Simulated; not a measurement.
# Hg3Pd: one candidate structure, part 2 of 2

Aim: relax Hg3Pd from this start, BiF3 (D0_3) type (Fm-3m, No. 225), and see where it ends.

DFT PBE, scalar-relativistic, plane waves, PAW.

## 4. Variant: xc_grid 4

Input file input.yaml:

```yaml
crystal:
  lattice:
    - [0.0, 3.451202329, 3.451202329]
    - [3.451202329, 0.0, 3.451202329]
    - [3.451202329, 3.451202329, 0.0]
  atoms:
    - { symbol: Hg, position: [0.5, 0.5, 0.5] }
    - { symbol: Hg, position: [0.25, 0.25, 0.25] }
    - { symbol: Hg, position: [0.75, 0.75, 0.75] }
    - { symbol: Pd, position: [0.0, 0.0, 0.0] }
basis:
  ecutwfc: 420
  xc_grid: 4
kpoints:
  mp_grid: { grid: [12, 12, 12] }
hamiltonian:
  xc: pbe
scf:
  occupations: { method: gaussian, width: 0.1 }
output:
  forces: true
  eigenvalues: true
  stress: true
```

Launch:

```bash
$ dft run input.yaml --threads 1 --pin off --max-ram 2560MiB --backend cpu --events-out ev --progress --plain --runs-dir out
```

The program printed (excerpt; [...] marks lines left out):

```text
Warning: RAYON_NUM_THREADS=1 ignored (pool sized by the plan → 1); use --threads N
[...]
Pseudopotentials: kind: paw
Pseudopotential: Hg, paw, valence charge 20, recommended cutoff 420 eV (normal), Hg.paw
Pseudopotential: Pd, paw, valence charge 18, recommended cutoff 420 eV (normal), Pd.paw
Functional definition: PBE
[...]
Crystal: 4 atoms, lattice volume = 82.213 Å³
Basis set: ecut = 420 eV, 1639 PW (Γ), exchange–correlation on 144×144×144 points (64 copies of the dense FFT grid, shifted against one another)
Bands: 47, of which v1, the nominal top of the filled ones, is band 39 counted from 1 (38 counted from 0)
Symmetry: 48 space group operations
Space group: Fm-3m (ITA 225), of the structure as read, at distance tolerance 4.3e-5 Å
k-points: 72 of 1728
[...]
SCF iter   1: F=—  HF=-48412.831097 eV  |F-HF|=—  |Δ(HF+E_count)|=         —  Δρ=1.56e-3  dr2=2.50e-3  ethr=1.77e-3  ⟨swp⟩=5.8  Hψ=11519  notcnv=0  defer=39
[...]
SCF iter   6: F=-48412.833344 eV  HF=-48412.833344 eV  |F-HF|=2.31e-8  |Δ(HF+E_count)|=   1.58e-8  Δρ=5.87e-6  dr2=3.62e-8  ethr=1.28e-10  ⟨swp⟩=8.4  Hψ=14203  notcnv=0
[...]
SCF converged after 6 iterations
Free energy (F): -48412.833344 eV
[...]
E sigma→0 (E₀):  -48412.828041 eV
Entropy (-TS):   -0.010606 eV (-2.651 meV/atom)
Fermi energy:    16.620930 eV
[...]
--- Forces (eV/Å), atoms counted from 1 ---
  atom   1  Hg     0.00000000     0.00000000    -0.00000000
  atom   2  Hg    -0.00000000     0.00000000    -0.00000000
  atom   3  Hg     0.00000000     0.00000000     0.00000000
  atom   4  Pd    -0.00000000     0.00000000    -0.00000000
[...]
--- Stress (GPa, compression-positive) ---
       -0.011962       0.000000      -0.000000
        0.000000      -0.011962       0.000000
       -0.000000       0.000000      -0.011962
  P = ⅓ Tr σ = -0.0120 GPa (-0.120 kbar)
--- Band table (eV; the first three rows and the last of 72) ---
[...]
```

It took 13 s on 1 thread of Intel Xeon Platinum 8259CL at 2.50GHz (Skylake/Cascade Lake), shared host; peak memory 0.67 GiB.

```
    run     ending  energy change  pressure (GPa)  gap (eV)  force (eV/Å)  cycles  time
 step 3  converged              0             0.0      0.00          0.00       -  82 s
variant  converged   0.0 meV/atom             0.0      0.00          0.00       6  13 s
```

Changing the numerical grids hardly moves the energy: 0.0 meV/atom.

## 5. Second relaxation

Input file input.yaml:

```yaml
crystal:
  lattice:
    - [0.0, 3.451202329, 3.451202329]
    - [3.451202329, 0.0, 3.451202329]
    - [3.451202329, 3.451202329, 0.0]
  atoms:
    - { symbol: Hg, position: [0.5, 0.5, 0.5] }
    - { symbol: Hg, position: [0.25, 0.25, 0.25] }
    - { symbol: Hg, position: [0.75, 0.75, 0.75] }
    - { symbol: Pd, position: [0.0, 0.0, 0.0] }
basis:
  ecutwfc: 420
kpoints:
  mp_grid: { grid: [12, 12, 12] }
hamiltonian:
  xc: pbe
scf:
  occupations: { method: gaussian, width: 0.1 }
output:
  forces: true
  stress: true
  eigenvalues: true
  write_density: true
  write_potential: true
  elf: true
  volumetric_format: npy
relax:
  adjacent_minimum: "off"
  f_tol: 0.01
  max_steps: 80
  cell: { stress_tol: 0.05 }
```

Launch:

```bash
$ dft run input.yaml --threads 1 --pin off --max-ram 2560MiB --backend cpu --events-out ev --progress --plain --runs-dir out
```

The program printed:

```text
Warning: RAYON_NUM_THREADS=1 ignored (pool sized by the plan → 1); use --threads N
[... 9 set-up lines as earlier in the session ...]
Crystal: 4 atoms, lattice volume = 82.213 Å³
Basis set: ecut = 420 eV, 1639 PW (Γ), exchange–correlation on 72×72×72 points (8 copies of the dense FFT grid, shifted against one another)
Bands: 47, of which v1, the nominal top of the filled ones, is band 39 counted from 1 (38 counted from 0)
[... 2 set-up lines as earlier in the session ...]
k-points: 72 of 1728
[... 8 set-up lines as earlier in the session ...]
SCF iter   1: F=—  HF=-48412.831098 eV  |F-HF|=—  |Δ(HF+E_count)|=         —  Δρ=1.56e-3  dr2=2.50e-3  ethr=1.77e-3  ⟨swp⟩=5.8  Hψ=11518  notcnv=0  defer=39
preconditioner: auto → Kerker (q_TF=auto, 2.704 Å⁻¹)  [metal: Δε(μ)=0.029 eV  Ē_g=10.999 eV  σ=0.100 eV  W_gap=0.16  n_scr=26 (ndim 8)  ℏωp=27.8 eV  f_vac=0.000  D(μ)=2.13/eV (n_scr^D=14)]
SCF iter   2: F=—  HF=-48412.833498 eV  |F-HF|=—  |Δ(HF+E_count)|=   2.40e-3  Δρ=9.50e-4  dr2=1.10e-3  ethr=3.20e-6  ⟨swp⟩=2.0  Hψ=5291  notcnv=0  defer=48
SCF iter   3: F=—  HF=-48412.833360 eV  |F-HF|=—  |Δ(HF+E_count)|=   1.38e-4  Δρ=2.04e-4  dr2=5.32e-5  ethr=1.41e-6  ⟨swp⟩=2.0  Hψ=4503  notcnv=0  defer=48
SCF iter   4: F=—  HF=-48412.833345 eV  |F-HF|=—  |Δ(HF+E_count)|=   1.45e-5  Δρ=6.23e-5  dr2=5.81e-6  ethr=6.82e-8  ⟨swp⟩=2.1  Hψ=4270  notcnv=0  defer=48
SCF iter   5: F=—  HF=-48412.833344 eV  |F-HF|=—  |Δ(HF+E_count)|=   1.20e-6  Δρ=1.97e-5  dr2=2.62e-7  ethr=7.45e-9  ⟨swp⟩=2.2  Hψ=4788  notcnv=0  defer=48
SCF iter   6: F=-48412.833344 eV  HF=-48412.833344 eV  |F-HF|=2.32e-8  |Δ(HF+E_count)|=   1.58e-8  Δρ=5.88e-6  dr2=3.63e-8  ethr=1.28e-10  ⟨swp⟩=11.9  Hψ=21525  notcnv=0
SCF 1 converged in 6 iterations: F = -48412.833344 eV  dr2 = 3.63e-8
relax step   1: F+E_penalty+E_count = -48412.83334379 eV  Δ(F+E_penalty+E_count) = +0.000e0 eV  max|allowed force component| = 1.677e-17 eV/Å  Δτ_max = 0.0000 Å  P = -0.012 GPa  Ω = 82.213 Å³  (6 SCF iters, dr2 threshold 1.00e-7 eV, accepted)
[... 2 set-up lines as earlier in the session ...]
iter 1 solved again at ethr=6.86e-9 eV; its pass at ethr=3.10e-3 eV (dr2=5.35e-6 eV) is discarded
SCF iter   1: F=—  HF=-48412.833345 eV  |F-HF|=—  |Δ(HF+E_count)|=         —  Δρ=5.75e-6  dr2=3.48e-8  ethr=6.86e-9  ⟨swp⟩=4.0  Hψ=20489  notcnv=0
preconditioner: auto → Kerker (q_TF=auto, 2.704 Å⁻¹)  [metal: Δε(μ)=0.007 eV  Ē_g=10.994 eV  σ=0.100 eV  W_gap=0.04  n_scr=26 (ndim 8)  ℏωp=27.8 eV  f_vac=0.000  D(μ)=2.12/eV (n_scr^D=14)]
SCF iter   2: F=—  HF=-48412.833344 eV  |F-HF|=—  |Δ(HF+E_count)|=   1.38e-6  Δρ=3.28e-6  dr2=1.25e-8  ethr=4.46e-11  ⟨swp⟩=2.0  Hψ=5143  notcnv=0
SCF iter   3: F=—  HF=-48412.833344 eV  |F-HF|=—  |Δ(HF+E_count)|=  6.48e-10  Δρ=8.60e-7  dr2=1.06e-9  ethr=1.60e-11  ⟨swp⟩=1.6  Hψ=3476  notcnv=0
SCF iter   4: F=—  HF=-48412.833344 eV  |F-HF|=—  |Δ(HF+E_count)|=  1.09e-10  Δρ=2.00e-7  dr2=4.98e-11  ethr=1.36e-12  ⟨swp⟩=2.3  Hψ=5140  notcnv=0
iter 5 did not close the SCF: its close was put off for the readings that it lacked (scf_convergence_deferred on its scf_iter line)
SCF iter   5: F=-48412.833344 eV  HF=-48412.833344 eV  |F-HF|=0.00e0  |Δ(HF+E_count)|=  1.46e-11  Δρ=8.34e-8  dr2=4.19e-12  ethr=1.00e-12  ⟨swp⟩=1.0  Hψ=3384  notcnv=0
iter 6 did not close the SCF: its close was put off for the readings that it lacked (scf_convergence_deferred on its scf_iter line)
SCF iter   6: F=-48412.833344 eV  HF=-48412.833344 eV  |F-HF|=1.46e-11  |Δ(HF+E_count)|=    0.00e0  Δρ=1.41e-8  dr2=1.11e-13  ethr=1.00e-12  ⟨swp⟩=1.0  Hψ=3384  notcnv=0
iter 7 did not close the SCF: its close was put off for the readings that it lacked (scf_convergence_deferred on its scf_iter line)
SCF iter   7: F=-48412.833344 eV  HF=-48412.833344 eV  |F-HF|=1.46e-11  |Δ(HF+E_count)|=  1.46e-11  Δρ=5.73e-9  dr2=1.85e-14  ethr=1.00e-12  ⟨swp⟩=1.0  Hψ=3384  notcnv=0
iter 8 did not close the SCF: its close was put off for the readings that it lacked (scf_convergence_deferred on its scf_iter line)
SCF iter   8: F=-48412.833344 eV  HF=-48412.833344 eV  |F-HF|=1.46e-11  |Δ(HF+E_count)|=  1.46e-11  Δρ=9.44e-10  dr2=5.59e-16  ethr=1.00e-12  ⟨swp⟩=1.0  Hψ=3384  notcnv=0
SCF iter   9: F=-48412.833344 eV  HF=-48412.833344 eV  |F-HF|=0.00e0  |Δ(HF+E_count)|=    0.00e0  Δρ=2.32e-10  dr2=3.49e-17  ethr=1.00e-12  ⟨swp⟩=1.9  Hψ=7376  notcnv=0
SCF 2 converged in 9 iterations: F = -48412.833344 eV  dr2 = 3.49e-17
relax step   2: F+E_penalty+E_count = -48412.83334381 eV  Δ(F+E_penalty+E_count) = -2.334e-8 eV  max|allowed force component| = 4.626e-18 eV/Å  Δτ_max = 0.0000 Å  P = -0.012 GPa  Ω = 82.213 Å³  stress off target by 1.20e-2 GPa  SCF on the basis re-selected at this cell (its energy is not comparable with the rows above)  (9 SCF iters)
basis re-selected at this cell: Δ(F+E_penalty+E_count) = -2.334e-8 eV, ΔP = -0.000 GPa vs the last step (what re-selecting the basis moved, of the pressure what is left beyond the Pulay correction that the steps carried, after the strain that the cell walked since its last selection, with what the two solves' SCF thresholds leave and, on support functions, any second-order correction that the steps lacked; it is no measure of the basis error at this ecutwfc). This SCF's stress stands 1.20e-2 GPa from its target on what of the cell is left free (relax.cell.stress_tol is 5.00e-2 GPa) and its largest allowed force component is 4.63e-18 eV/Å (relax.f_tol is 1.00e-2 eV/Å): within both
SCF converged after 9 iterations
Free energy (F): -48412.833344 eV
Harris-Foulkes:  -48412.833344 eV  (|F-HF|=0.00e0)
Internal energy: -48412.822739 eV  (E = F + TS)
E sigma→0 (E₀):  -48412.828041 eV
Entropy (-TS):   -0.010605 eV (-2.651 meV/atom)
Fermi energy:    16.620917 eV
--- Per-component energies (eV) ---
  E_band       = -1258.707493
  E_kinetic    = 2325.037922
  E_local      = -9033.692451  (includes V_loc(G=0)·N_el)
  E_nonlocal   = 435.225383
  E_hartree    = 3833.153685
  E_xc         = -829.953471
  E_vxc        = -998.625345  (∫ρ·V_xc dr)
  E_paw        = -33583.491497  (= ΣΔE_a)
  E_vpaw       = -1652.963243  (= ΣTr[D̂ρ^β])
  E_aug_tail   = 0.002870  (compensation charges beyond the density's cutoff)
  E_ewald      = -11559.105180
  E_smearing   = -0.010605  (= −TS)
  E_closure    = -0.000000  (closes the sum)
  Σ components = -48412.833344   (vs F -48412.833344, Δ=0.00e0)
--- Forces (eV/Å), atoms counted from 1 ---
  atom   1  Hg     0.00000000     0.00000000     0.00000000
  atom   2  Hg     0.00000000     0.00000000    -0.00000000
  atom   3  Hg    -0.00000000     0.00000000     0.00000000
  atom   4  Pd    -0.00000000     0.00000000     0.00000000
  max |Σ_I F_I| component: 1.85e-17 eV/Å
--- Stress (GPa, compression-positive) ---
       -0.012032      -0.000000      -0.000000
       -0.000000      -0.012032      -0.000000
        0.000000      -0.000000      -0.012032
  P = ⅓ Tr σ = -0.0120 GPa (-0.120 kbar)
--- Band table (eV; the first three rows and the last of 72) ---
  k-point 0: bands = ["-98.5807", "-98.4230", "-98.4228", "-66.9872", "-47.0266", "-47.0266", "-47.0266", "-46.8702", "-46.8702", "-46.8702", "-46.8618", "-46.8618", "-46.8618", "-32.7587", "-32.7587", "-32.7587", "7.3075", "8.4663", "8.4663", "8.9673", "8.9673", "8.9673", "9.1168", "9.1168", "9.1168", "10.1965", "10.1965", "10.2306", "10.2306", "10.2306", "10.3521", "10.3521", "14.3714", "14.3714", "14.3714", "14.9540", "14.9540", "16.5014", "18.2236", "20.7155", "20.7155", "20.7155", "21.2215", "21.2215", "21.2215", "21.9705", "21.9705"]
  k-point 1: bands = ["-98.5807", "-98.4230", "-98.4228", "-66.9872", "-47.0267", "-47.0267", "-47.0266", "-46.8700", "-46.8700", "-46.8699", "-46.8621", "-46.8619", "-46.8619", "-32.7587", "-32.7587", "-32.7587", "7.3825", "8.4916", "8.4916", "8.8789", "8.9309", "8.9309", "9.1564", "9.1564", "9.2136", "10.1763", "10.1763", "10.1984", "10.2010", "10.2010", "10.3774", "10.3774", "14.2140", "14.3766", "14.3766", "14.9343", "14.9343", "16.5802", "17.9694", "20.1902", "20.4626", "20.4626", "21.1378", "21.2370", "21.2370", "22.2569", "22.2569"]
  k-point 2: bands = ["-98.5807", "-98.4230", "-98.4228", "-66.9872", "-47.0268", "-47.0268", "-47.0264", "-46.8696", "-46.8696", "-46.8691", "-46.8631", "-46.8622", "-46.8622", "-32.7587", "-32.7587", "-32.7587", "7.5991", "8.5647", "8.5647", "8.7617", "8.8684", "8.8684", "9.2294", "9.2294", "9.3737", "10.0771", "10.0771", "10.0971", "10.1910", "10.1910", "10.4142", "10.4142", "13.7938", "14.3859", "14.3859", "14.8856", "14.8856", "16.6418", "17.4079", "19.7394", "20.1034", "20.1034", "21.0006", "21.0808", "21.0808", "22.9380", "22.9380"]
  k-point 71: bands = ["-98.5807", "-98.4229", "-98.4229", "-66.9872", "-47.0283", "-47.0262", "-47.0262", "-46.8710", "-46.8668", "-46.8652", "-46.8652", "-46.8635", "-46.8635", "-32.7588", "-32.7588", "-32.7587", "8.5043", "8.5043", "8.6883", "8.7542", "8.7672", "9.3367", "9.3367", "9.5644", "9.7092", "9.7329", "9.7329", "9.9791", "10.2815", "10.2815", "10.6714", "12.1736", "12.4265", "12.4265", "13.6929", "14.8368", "14.9401", "14.9401", "15.2431", "15.2715", "20.8479", "20.8479", "21.0071", "22.3634", "26.8618", "27.0351", "27.2779"]
--- Relaxed structure (1 steps of the walk, 1 accepted, 1 SCFs on fresh bases) ---
  F+E_penalty+E_count = -48412.83334381 eV   max|allowed force component| = 4.626e-18 eV/Å   (the final SCF, on the basis selected at the relaxed cell)
  cell:  # Å, volume = 82.2131 Å³
    - [0.0, 3.451202329, 3.451202329]
    - [3.451202329, 0.0, 3.451202329]
    - [3.451202329, 3.451202329, 0.0]
  atoms:
    - { symbol: Hg, position: [0.49999999999999994, 0.49999999999999994, 0.49999999999999994] }
    - { symbol: Hg, position: [0.24999999999999997, 0.24999999999999997, 0.24999999999999997] }
    - { symbol: Hg, position: [0.7499999999999999, 0.7499999999999999, 0.7499999999999999] }
    - { symbol: Pd, position: [0.0, 0.0, 0.0] }
```

It took 35 s on 1 thread of Intel Xeon Platinum 8259CL at 2.50GHz (Skylake/Cascade Lake), shared host; peak memory 0.56 GiB.

Step by step:

```csv
step,energy from step 1 (eV/cell),largest force component (eV/Å),pressure (GPa),volume (Å³)
1,0.0000,0.0000,-0.01,82.21
2,0.0000,0.0000,-0.01,82.21
```

Step 1 is the start. Step 2 repeats the geometry before it on a plane-wave basis chosen anew for that cell, so its energy need not be comparable with the rows above.

Lengths and angles in the start's conventional setting:

|  | before | after | change |
| --- | --- | --- | --- |
| a (Å) | 6.902 | 6.902 | 0.0 % |
| b (Å) | 6.902 | 6.902 | 0.0 % |
| c (Å) | 6.902 | 6.902 | 0.0 % |
| volume (Å³/atom) | 20.55 | 20.55 | 0.0 % |
| shortest distance (Å) | 2.989 | 2.989 | 0.0 % |
| space group (0.01 Å) | Fm-3m | Fm-3m | same |

The run keeps the 48 symmetry operations of the start, so it could not have lowered the symmetry.

The maps below are laid out on this run's own conventional cell (a, b, c = 6.902, 6.902, 6.902 Å).

Density in a lattice plane of the grid's cell (edges 6.90 and 6.90 Å, at 0.000 of the third edge), which holds Hg and Pd.

Values in e/Å³, 12 rows by 12 columns:
```
 6.52  1.81  0.21  0.11  0.25  2.20  6.40  2.19  0.25  0.11  0.21  1.80
 0.34  0.21  0.12  0.11  0.13  0.25  0.40  0.25  0.13  0.11  0.12  0.21
 0.11  0.11  0.11  0.12  0.11  0.11  0.11  0.11  0.11  0.12  0.11  0.11
 0.40  0.25  0.13  0.11  0.12  0.21  0.34  0.21  0.12  0.11  0.13  0.25
 6.40  2.20  0.25  0.11  0.21  1.81  6.52  1.80  0.21  0.11  0.25  2.19
16.62  6.40  0.40  0.11  0.34  6.52 13.84  6.52  0.34  0.11  0.40  6.40
 6.40  2.19  0.25  0.11  0.21  1.80  6.52  1.81  0.21  0.11  0.25  2.20
 0.40  0.25  0.13  0.11  0.12  0.21  0.34  0.21  0.12  0.11  0.13  0.25
 0.11  0.11  0.11  0.12  0.11  0.11  0.11  0.11  0.11  0.12  0.11  0.11
 0.34  0.21  0.12  0.11  0.13  0.25  0.40  0.25  0.13  0.11  0.12  0.21
 6.52  1.80  0.21  0.11  0.25  2.19  6.40  2.20  0.25  0.11  0.21  1.81
13.84  6.52  0.34  0.11  0.40  6.40 16.62  6.40  0.40  0.11  0.34  6.52
```
Columns run along the first of these edges and rows up along the second, over one cell in 12 and 12 even steps from the bottom left corner. Atoms in the plane (fractional): Hg at (0.00, 0.50), Hg at (0.50, 0.00), Pd at (0.00, 0.00), Pd at (0.50, 0.50).

ELF in the same plane.

Values, 12 rows by 12 columns:
```
0.56 0.45 0.17 0.14 0.24 0.44 0.52 0.44 0.24 0.14 0.17 0.45
0.22 0.17 0.15 0.14 0.17 0.24 0.28 0.24 0.17 0.14 0.15 0.17
0.13 0.14 0.14 0.13 0.14 0.14 0.13 0.14 0.14 0.13 0.14 0.14
0.28 0.24 0.17 0.14 0.15 0.17 0.22 0.17 0.15 0.14 0.17 0.24
0.52 0.44 0.24 0.14 0.17 0.45 0.56 0.45 0.17 0.14 0.24 0.44
0.76 0.52 0.28 0.13 0.22 0.56 0.20 0.56 0.22 0.13 0.28 0.52
0.52 0.44 0.24 0.14 0.17 0.45 0.56 0.45 0.17 0.14 0.24 0.44
0.28 0.24 0.17 0.14 0.15 0.17 0.22 0.17 0.15 0.14 0.17 0.24
0.13 0.14 0.14 0.13 0.14 0.14 0.13 0.14 0.14 0.13 0.14 0.14
0.22 0.17 0.15 0.14 0.17 0.24 0.28 0.24 0.17 0.14 0.15 0.17
0.56 0.45 0.17 0.14 0.24 0.44 0.52 0.44 0.24 0.14 0.17 0.45
0.20 0.56 0.22 0.13 0.28 0.52 0.76 0.52 0.28 0.13 0.22 0.56
```
Columns run along the first of these edges and rows up along the second, over one cell in 12 and 12 even steps from the bottom left corner. Atoms in the plane (fractional): Hg at (0.00, 0.50), Hg at (0.50, 0.00), Pd at (0.00, 0.00), Pd at (0.50, 0.50).

Both are smooth fields of the valence electrons: close to the nuclei they are not physical.

## 6. Results

The summary covers parts 1 to 2. Changes of volume or cell count from the first structure of part 1.

Formation energies count from the elements, computed with the same settings in runs not shown here.

| quantity | value |
| --- | --- |
| cell (conventional) | a = 6.902 Å, b = 6.902 Å, c = 6.902 Å, α = 90.00°, β = 90.00°, γ = 90.00° |
| space group | Fm-3m (No. 225) |
| volume | 20.55 Å³/atom |
| gap on the mesh | none (metal) |
| formation energy from the elements | +0.087 eV/atom |

What this shows: The space group stayed Fm-3m, and from the first guess the volume went from 22.43 to 20.55 Å³/atom. The formation energy of +0.09 eV/atom is positive, so the elements lie lower than this structure; another structure of the compound can lie lower. Spin-orbit coupling is left out for Hg.
